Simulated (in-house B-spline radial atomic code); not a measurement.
# Hf⁵⁰⁺: excited configurations

Wanted: excitation energies of Hf⁵⁰⁺ as differences of total energies (ΔSCF).

Method: Dirac-Hartree-Fock, average of configuration, Fermi nucleus, basis-set limit. Code: in-house B-spline radial atomic code version 1.

## Step 1: The atom as given

```
element       : hafnium (Z = 72)
charge        : +50
electrons     : 22
configuration : [Ar] 3d4
Hamiltonian   : Dirac-Coulomb
nucleus       : Fermi, rms radius 5.347 fm
```

Outer shells as boxes (Hund's rule):

[Ar] 3d4
```
[Ar] core
3d [↑ ][↑ ][↑ ][↑ ][  ]
```

The boxes only draw the lowest term's filling; these runs average over all states of the configuration.

The run's settings:

```ini
Z = 72
electrons = 22.0
configuration = [Ar] 3d4
hamiltonian = dirac
method = hf
spin_polarised = False
nucleus = fermi
rms_radius = 5.347
mass_number = 180
atomic_mass = 179.946559537
speed_of_light = 137.035999084
```

This reference run was done before. Its total energy is -12875.447174 hartree, and its levels are (the highest eight at most):

```
orbital  occupation  energy (eV)  <r> (bohr)
  2s1/2           2     -14455.4     0.07919
  2p1/2           2     -13941.6     0.06572
  2p3/2           4     -12732.9     0.07323
  3s1/2           2     -5381.48      0.1979
  3p1/2           2     -5165.05      0.1873
  3p3/2           4     -4870.49      0.1992
  3d3/2         1.6     -4578.03      0.1722
  3d5/2         2.4     -4511.89      0.1759
```

## Step 2: Run with [Ne] 3s2 3p5 3d4 7d1

Changes to the settings of step 1:

```diff
@@ -2,3 +2,3 @@
 electrons = 22.0
-configuration = [Ar] 3d4
+configuration = [Ne] 3s2 3p5 3d4 7d1
 hamiltonian = dirac
```

Results of the run (chosen fields of its result record, rounded):

```text
status: converged
iterations: 7
energy [hartree]: {"total": -12720.7930059, "kinetic": 14443.390785, "nuclear": -28773.4586483, "coulomb": 1785.98106021, "exact_exchange": -176.706202833}
breit [hartree]: {"gaunt": 15.49443, "retardation": -1.539682, "frequency_dependence": -0.2763873}
qed [hartree]: {"self_energy": 12.53903, "uehling": -2.289748, "wichmann_kroll": 0.0872097}
recoil [hartree]: 0.02680535
total_with_corrections [hartree]: -12696.7513454
orbitals [hartree, bohr; first row names the columns]:
  - ["name", "occ", "eps", "<r>"]
  - ["1s1/2", 2.0, -2538.2112, 0.018982]
  - ["2s1/2", 2.0, -535.74517, 0.079121]
  - ["2p1/2", 2.0, -516.98413, 0.065712]
  - ["2p3/2", 4.0, -472.47253, 0.073227]
  - ["3s1/2", 2.0, -200.73033, 0.19714]
  - ["3p1/2", 1.6667, -193.18436, 0.18635]
  - ["3p3/2", 3.3333, -182.2643, 0.19815]
  - ["3d3/2", 1.6, -171.69677, 0.17111]
  - ["3d5/2", 2.4, -169.24004, 0.17475]
  - ["7d3/2", 0.4, -27.966793, 1.309]
  - ["7d5/2", 0.6, -27.811935, 1.3168]
sum_r [bohr^k]: {"-1": 399.6562, "1": 3.99274, "2": 2.439165}
energy_minus_base [hartree]: 154.654168
energy_minus_base_with_corrections [hartree]: 154.413607
```

Run time: 0.24 s. Hardware: 1 thread, shared host.

energy_minus_base is the energy less that of the reference run.

## Step 3: Run with [Ar] 3d3 4d1

Changes to the settings of step 2:

```diff
@@ -2,3 +2,3 @@
 electrons = 22.0
-configuration = [Ne] 3s2 3p5 3d4 7d1
+configuration = [Ar] 3d3 4d1
 hamiltonian = dirac
```

Main fields:

```text
status: converged
iterations: 7
energy [hartree]: {"total": -12797.6562716, "kinetic": 14533.8239148, "nuclear": -28978.743341, "coulomb": 1828.07077205, "exact_exchange": -180.80761748}
breit [hartree]: {"gaunt": 15.68779, "retardation": -1.56786, "frequency_dependence": -0.2843458}
qed [hartree]: {"self_energy": 12.55707, "uehling": -2.290408, "wichmann_kroll": 0.08724602}
recoil [hartree]: 0.0269221
total_with_corrections [hartree]: -12773.439865
orbitals [hartree, bohr; first row names the columns]:
  - ["name", "occ", "eps", "<r>"]
  - ["1s1/2", 2.0, -2535.6154, 0.018985]
  - ["2s1/2", 2.0, -533.91626, 0.079146]
  - ["2p1/2", 2.0, -515.08107, 0.065675]
  - ["2p3/2", 4.0, -470.62431, 0.073174]
  - ["3s1/2", 2.0, -199.33731, 0.1972]
  - ["3p1/2", 2.0, -191.43311, 0.18655]
  - ["3p3/2", 4.0, -180.51221, 0.19842]
  - ["3d3/2", 1.2, -170.20104, 0.1709]
  - ["3d5/2", 1.8, -167.74042, 0.17454]
  - ["4d3/2", 0.4, -89.435616, 0.37051]
  - ["4d5/2", 0.6, -88.554098, 0.375]
sum_r [bohr^k]: {"-1": 402.5074, "1": 3.073941, "2": 0.6673545}
energy_minus_base [hartree]: 77.7909027
energy_minus_base_with_corrections [hartree]: 77.7250877
```

It took 0.19 s on 1 thread, shared host.

## Step 4: Run with [Ar] 3d3 6f1

Changes to the settings of step 3:

```diff
@@ -2,3 +2,3 @@
 electrons = 22.0
-configuration = [Ar] 3d3 4d1
+configuration = [Ar] 3d3 6f1
 hamiltonian = dirac
```

Main fields:

```text
status: converged
iterations: 7
energy [hartree]: {"total": -12745.7817561, "kinetic": 14481.0474038, "nuclear": -28838.6436041, "coulomb": 1792.09222904, "exact_exchange": -180.277784819}
breit [hartree]: {"gaunt": 15.6407, "retardation": -1.557701, "frequency_dependence": -0.2843958}
qed [hartree]: {"self_energy": 12.55831, "uehling": -2.290735, "wichmann_kroll": 0.08725843}
recoil [hartree]: 0.02695923
total_with_corrections [hartree]: -12721.6013655
orbitals [hartree, bohr; first row names the columns]:
  - ["name", "occ", "eps", "<r>"]
  - ["1s1/2", 2.0, -2537.5776, 0.018985]
  - ["2s1/2", 2.0, -535.76107, 0.079127]
  - ["2p1/2", 2.0, -516.95908, 0.065657]
  - ["2p3/2", 4.0, -472.48144, 0.07315]
  - ["3s1/2", 2.0, -200.83352, 0.19697]
  - ["3p1/2", 2.0, -192.9571, 0.18631]
  - ["3p3/2", 4.0, -182.00489, 0.19812]
  - ["3d3/2", 1.2, -171.75526, 0.17091]
  - ["3d5/2", 1.8, -169.28459, 0.17456]
  - ["6f5/2", 0.42857, -37.080942, 0.91203]
  - ["6f7/2", 0.57143, -36.985961, 0.9149]
sum_r [bohr^k]: {"-1": 400.5616, "1": 3.612144, "2": 1.454869}
energy_minus_base [hartree]: 129.665418
energy_minus_base_with_corrections [hartree]: 129.563587
```

It took 0.3 s on 1 thread, shared host.

Radial density 4πr²n(r) and radial functions P(r) = rR(r):

```
r (bohr)      4πr²n   3d5/2    6f7/2
 0.00167      15.05  0.0001   0.0000
 0.00248      26.26  0.0003   0.0000
 0.00369      43.39  0.0010   0.0000
 0.00550      66.01  0.0031   0.0000
 0.00818      88.68  0.0094   0.0001
  0.0122      100.9  0.0279   0.0003
  0.0181      95.70  0.0781   0.0013
  0.0270      89.12  0.2081   0.0053
  0.0402      108.1  0.5030   0.0204
  0.0598      122.1  1.0619   0.0714
  0.0891      82.10  1.8555   0.2150
   0.133      64.60  2.4589   0.5099
   0.197      65.72  2.1894   0.7844
   0.294      18.56  1.0868   0.3733
   0.438      1.375  0.2279  -0.7929
   0.652    0.04945  0.0132  -0.2235
   0.970      1.737  0.0001   1.3164
    1.44     0.2440  0.0000   0.4966
    2.15  0.0002825  0.0000   0.0170
    3.20  5.136e-10  0.0000   0.0000
```

Clear maxima of the radial density (full grid of the record): 0.012, 0.060, 0.16, 0.97 bohr.

X-ray form factor of the spherical density:

```
sinθ/λ (1/Å)  f (electrons)
           0         22.000
         0.1         21.895
         0.2         21.602
         0.3         21.179
         0.4         20.695
         0.6         19.736
         0.8         18.820
           1         17.787
         1.4         15.270
         1.8         12.778
         2.5          9.249
           4          5.730
           6          3.866
```

## Step 5: [Ar] 3d3 6d1

Changes to the settings of step 4:

```diff
@@ -2,3 +2,3 @@
 electrons = 22.0
-configuration = [Ar] 3d3 6f1
+configuration = [Ar] 3d3 6d1
 hamiltonian = dirac
```

Main fields:

```text
status: converged
iterations: 7
energy [hartree]: {"total": -12747.0281839, "kinetic": 14482.5793991, "nuclear": -28841.0227641, "coulomb": 1791.71428212, "exact_exchange": -180.299101042}
breit [hartree]: {"gaunt": 15.65142, "retardation": -1.560078, "frequency_dependence": -0.2844324}
qed [hartree]: {"self_energy": 12.55835, "uehling": -2.290692, "wichmann_kroll": 0.08725683}
recoil [hartree]: 0.02692489
total_with_corrections [hartree]: -12722.8394295
orbitals [hartree, bohr; first row names the columns]:
  - ["name", "occ", "eps", "<r>"]
  - ["1s1/2", 2.0, -2537.543, 0.018985]
  - ["2s1/2", 2.0, -535.76378, 0.079131]
  - ["2p1/2", 2.0, -516.9523, 0.065661]
  - ["2p3/2", 4.0, -472.48025, 0.073155]
  - ["3s1/2", 2.0, -200.87965, 0.19698]
  - ["3p1/2", 2.0, -193.00038, 0.18632]
  - ["3p3/2", 4.0, -182.04945, 0.19813]
  - ["3d3/2", 1.2, -171.79604, 0.1709]
  - ["3d5/2", 1.8, -169.32634, 0.17455]
  - ["6d3/2", 0.4, -38.422345, 0.9371]
  - ["6d5/2", 0.6, -38.173927, 0.9437]
sum_r [bohr^k]: {"-1": 400.5946, "1": 3.639617, "2": 1.506655}
energy_minus_base [hartree]: 128.41899
energy_minus_base_with_corrections [hartree]: 128.325523
```

It took 0.21 s on 1 thread, shared host.

## Step 6: Run with [Ar] 3d3 6g1

Changes to the settings of step 5:

```diff
@@ -2,3 +2,3 @@
 electrons = 22.0
-configuration = [Ar] 3d3 6d1
+configuration = [Ar] 3d3 6g1
 hamiltonian = dirac
```

Main fields:

```text
status: converged
iterations: 7
energy [hartree]: {"total": -12745.1001838, "kinetic": 14480.3127948, "nuclear": -28837.3008234, "coulomb": 1792.0744501, "exact_exchange": -180.186605291}
breit [hartree]: {"gaunt": 15.63862, "retardation": -1.557132, "frequency_dependence": -0.2844555}
qed [hartree]: {"self_energy": 12.55858, "uehling": -2.290773, "wichmann_kroll": 0.0872599}
recoil [hartree]: 0.02696388
total_with_corrections [hartree]: -12720.9211229
orbitals [hartree, bohr; first row names the columns]:
  - ["name", "occ", "eps", "<r>"]
  - ["1s1/2", 2.0, -2537.5985, 0.018985]
  - ["2s1/2", 2.0, -535.78289, 0.079126]
  - ["2p1/2", 2.0, -516.98158, 0.065656]
  - ["2p3/2", 4.0, -472.50337, 0.073149]
  - ["3s1/2", 2.0, -200.80344, 0.19693]
  - ["3p1/2", 2.0, -192.93164, 0.18627]
  - ["3p3/2", 4.0, -181.97382, 0.19808]
  - ["3d3/2", 1.2, -171.73757, 0.17087]
  - ["3d5/2", 1.8, -169.26531, 0.17451]
  - ["6g7/2", 0.44444, -36.368974, 0.85323]
  - ["6g9/2", 0.55556, -36.325577, 0.85469]
sum_r [bohr^k]: {"-1": 400.543, "1": 3.552072, "2": 1.329174}
energy_minus_base [hartree]: 130.34699
energy_minus_base_with_corrections [hartree]: 130.24383
```

Run time: 0.3 s. Hardware: 1 thread, shared host.

## Step 7: All configurations in order

| net move | configuration | energy above the reference (eV) | with Breit, QED, recoil (eV) | largest <r> (bohr) |
| --- | --- | --- | --- | --- |
| 3d → 4d | [Ar] 3d3 4d1 | 2116.80 | 2115.01 | 0.375 |
| 3d → 6d | [Ar] 3d3 6d1 | 3494.46 | 3491.92 | 0.944 |
| 3d → 6f | [Ar] 3d3 6f1 | 3528.38 | 3525.60 | 0.915 |
| 3d → 6g | [Ar] 3d3 6g1 | 3546.92 | 3544.12 | 0.855 |
| 3p → 7d | [Ne] 3s2 3p5 3d4 7d1 | 4208.35 | 4201.81 | 1.32 |

Quantum defects of the promoted electron, δ = n − ζ/√(−2ε) with ζ = 51 and ε its orbital energy in hartree:

| promotion | δ |
| --- | --- |
| 3d → 4d | 0.175 |
| 3d → 6d | 0.171 |
| 3d → 6f | 0.074 |
| 3d → 6g | 0.018 |
| 3p → 7d | 0.169 |

The energies run from 2116.80 eV (3d → 4d) to 4208.35 eV (3p → 7d). The defect is largest for 4d (0.18) and least for 6g (0.02): low angular momentum penetrates the core, high angular momentum stays outside it. Two partly filled shells share a symmetry and can mix in the average, which may lower the energy, for: 3d → 4d; 3d → 6d; 3p → 7d. These are averages over configurations, without correlation, not spectroscopic levels.
